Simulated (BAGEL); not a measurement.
# ZnHSF (SMILES [F][Zn][SH]) at B3LYP/6-31G(d) (density fitting with qzvpp-jkfit, spherical functions)

What is the energy change on altering one bond length of ZnHSF at B3LYP/6-31G* (density fitting with qzvpp-jkfit, spherical functions)? 

The calculation is run with BAGEL 1.2.2.

2 further runs of the same task are left out: 1 that didn't finish, 1 set aside as unsound or not needed.

### Step 1. The structure to begin with

ZnHSF has 4 atoms, charge 0, and is taken as a singlet. SMILES: `[F][Zn][SH]`. The coordinates come from a PBE0-D4/def2-TZVP relaxation.

Bond lengths: F1–Zn2 1.747 Å, Zn2–S3 2.141 Å, S3–H4 1.345 Å. Angles: F1–Zn2–S3 179.1°, Zn2–S3–H4 92.7°.

### Step 2. A single-point energy at B3LYP/6-31G(d) (density fitting with qzvpp-jkfit, spherical functions)

input.json reads:

```json
{ "bagel" : [

{
  "title" : "molecule",
  "basis" : "6-31gs.json",
  "df_basis" : "qzvpp-jkfit",
  "angstrom" : "true",
  "geometry" : [
    { "atom" : "F", "xyz" : [      -0.398300,       0.262000,       2.366700 ] },
    { "atom" : "Zn", "xyz" : [      -0.313000,       0.146600,       0.625200 ] },
    { "atom" : "S", "xyz" : [      -0.240000,       0.017700,      -1.511000 ] },
    { "atom" : "H", "xyz" : [       1.006900,      -0.486700,      -1.501200 ] }
  ]
},

{ "title" : "ks", "xc_func" : "b3lyp" },

{ "title" : "print", "file" : "orbitals.molden", "orbitals" : "true" }

]}
```

The basis set 6-31G* is read from a file made from the Basis Set Exchange's data (not shown).

On the command line:

```
$ BAGEL_NUM_THREADS=1 BAGEL input.json > input.out
```

Output:

```text
* using 1 threads per process

  ===============================================================
  ===============================================================

  *** Geometry ***

  { "atom" : "F", "xyz" : [     -0.752678,      0.495108,      4.472415 ] },
  { "atom" : "Zn", "xyz" : [     -0.591484,      0.277034,      1.181457 ] },
  { "atom" : "S", "xyz" : [     -0.453534,      0.033448,     -2.855376 ] },
  { "atom" : "H", "xyz" : [      1.902765,     -0.919730,     -2.836857 ] },

  Number of auxiliary basis functions:      487

  Since a DF basis is specified, we compute 2- and 3-index integrals:
    o Being stored without compression. Storage requirement is 0.018 GB

  Number of basis functions:       68
  Number of electrons      :       56

    * METHOD: MOLECULE                             0.24

  *** Kohn-Sham DFT ***

    * Removing 5605 points whose weight is below 1.00e-10
    * Grid points: 54019

  === Nuclear Repulsion ===
   233.5647255770

       - DIIS with orbital gradients will be used.

  === KS iteration (b3lyp / 6-31gs.json) ===
      0      -2182.45522165          0.16955081           0.20
      1      -2059.38945237          0.21637919           0.17
      2      -2067.03308547          0.14379026           0.16
      3      -2198.65274623          0.13162502           0.16
      4      -2270.57737997          0.11859913           0.16
      5      -2276.52439342          0.05445692           0.16
      6      -2235.75863303          0.15746464           0.16
      7      -2276.42169366          0.06674604           0.16
      8      -2256.15840797          0.21230688           0.16
      9      -2276.63679927          0.05763274           0.16
     10      -2277.72737690          0.01373161           0.16
     11      -2277.67806772          0.01693281           0.16
     12      -2277.79758119          0.00073957           0.16
     13      -2277.79785919          0.00026012           0.16
     14      -2277.79788465          0.00006667           0.16
     15      -2277.79788549          0.00005713           0.16
     16      -2277.79788668          0.00000079           0.16
     17      -2277.79788668          0.00000033           0.17
     18      -2277.79788668          0.00000023           0.16
     19      -2277.79788668          0.00000005           0.16
     20      -2277.79788668          0.00000002           0.16
     21      -2277.79788668          0.00000001           0.16
    * SCF iteration converged.

    * Permanent dipole moment:
           (   -0.356703,     0.158130,     0.296529) a.u.

    * METHOD: KS                                   3.79

    * METHOD: PRINT                                0.01

  ===============================================================
```

Wall time 4.2 s (1 thread of Arm Neoverse V1, shared host); peak memory 0.23 GiB.

### Step 3. The distorted shape, same level

input.json reads:

```json
{ "bagel" : [

{
  "title" : "molecule",
  "basis" : "6-31gs.json",
  "df_basis" : "qzvpp-jkfit",
  "angstrom" : true,
  "geometry" : [
    { "atom" : "F", "xyz" : [      -1.395850,       0.665532,       2.358860 ] },
    { "atom" : "Zn", "xyz" : [      -1.310550,       0.550132,       0.617360 ] },
    { "atom" : "S", "xyz" : [      -1.237550,       0.421232,      -1.518840 ] },
    { "atom" : "H", "xyz" : [       1.006900,      -0.486700,      -1.501200 ] }
  ]
},

{
  "title" : "ks",
  "xc_func" : "b3lyp"
},

{
  "title" : "print",
  "file" : "orbitals.molden",
  "orbitals" : true
}

]}
```

The basis set 6-31G* is read from a file made from the Basis Set Exchange's data (not shown).

On the command line:

```
$ BAGEL_NUM_THREADS=1 BAGEL input.json > input.out
```

Output:

```text
* using 1 threads per process

  ===============================================================
  ===============================================================

  *** Geometry ***

  { "atom" : "F", "xyz" : [     -2.637774,      1.257673,      4.457599 ] },
  { "atom" : "Zn", "xyz" : [     -2.476581,      1.039599,      1.166641 ] },
  { "atom" : "S", "xyz" : [     -2.338631,      0.796013,     -2.870192 ] },
  { "atom" : "H", "xyz" : [      1.902765,     -0.919730,     -2.836857 ] },

  Number of auxiliary basis functions:      487

  Since a DF basis is specified, we compute 2- and 3-index integrals:
    o Being stored without compression. Storage requirement is 0.018 GB

  Number of basis functions:       68
  Number of electrons      :       56

    * METHOD: MOLECULE                             0.25

  *** Kohn-Sham DFT ***

    * Removing 5047 points whose weight is below 1.00e-10
    * Grid points: 54577

  === Nuclear Repulsion ===
   229.2955107954

       - DIIS with orbital gradients will be used.

  === KS iteration (b3lyp / 6-31gs.json) ===
      0      -2182.99816158          0.17013857           0.21
      1      -2059.81528396          0.21494281           0.17
      2      -2068.35519145          0.14128838           0.17
      3      -2196.12579169          0.11919324           0.17
      4      -2267.80089268          0.11677477           0.17
      5      -2276.48797510          0.06017368           0.17
      6      -2271.83996639          0.07906746           0.17
      7      -2277.57116867          0.01491460           0.17
      8      -2277.57003863          0.01819307           0.16
      9      -2277.66938092          0.00341625           0.16
     10      -2277.67362834          0.00179095           0.17
     11      -2277.67455224          0.00112202           0.17
     12      -2277.67530262          0.00013486           0.17
     13      -2277.67530812          0.00005991           0.17
     14      -2277.67530956          0.00001450           0.17
     15      -2277.67530964          0.00000823           0.17
     16      -2277.67530966          0.00000466           0.17
     17      -2277.67530966          0.00000065           0.17
     18      -2277.67530966          0.00000061           0.17
     19      -2277.67530966          0.00000007           0.17
     20      -2277.67530966          0.00000004           0.17
     21      -2277.67530966          0.00000001           0.17
     22      -2277.67530966          0.00000001           0.17
    * SCF iteration converged.

    * Permanent dipole moment:
           (   -0.203604,     0.096051,     0.294836) a.u.

    * METHOD: KS                                   4.11

    * METHOD: PRINT                                0.01

  ===============================================================
```

Run time: 4.5 s. Hardware: 1 thread of Arm Neoverse V1, shared host; peak memory 0.23 GiB.

### Step 4. Summary of results

At B3LYP/6-31G* (density fitting with qzvpp-jkfit, spherical functions):

```
                                                         quantity           value
                                        first shape: total energy  -2277.79789 Eh
                                       first shape: dipole moment          1.25 D
                                         first shape: HOMO energy        -7.34 eV
                                         first shape: LUMO energy        -1.50 eV
                                       first shape: HOMO–LUMO gap         5.84 eV
                                    distorted shape: total energy  -2277.67531 Eh
                                   distorted shape: dipole moment          0.94 D
                                     distorted shape: HOMO energy        -7.41 eV
                                     distorted shape: LUMO energy        -4.84 eV
                                   distorted shape: HOMO–LUMO gap         2.58 eV
energy change with the S3–H4 bond stretched from 1.345 to 2.421 Å        3.335 eV
```

What this shows: One bond (distorted shape) is far stretched, which a spin-restricted single reference describes badly; a broken-symmetry solution may lie lower. With the S3–H4 bond stretched from 1.345 to 2.421 Å the energy rises by 3.34 eV (322 kJ/mol). The first shape isn't relaxed at this level, so the change isn't measured from a minimum. A restricted reference can't describe the breaking bond well at this length.
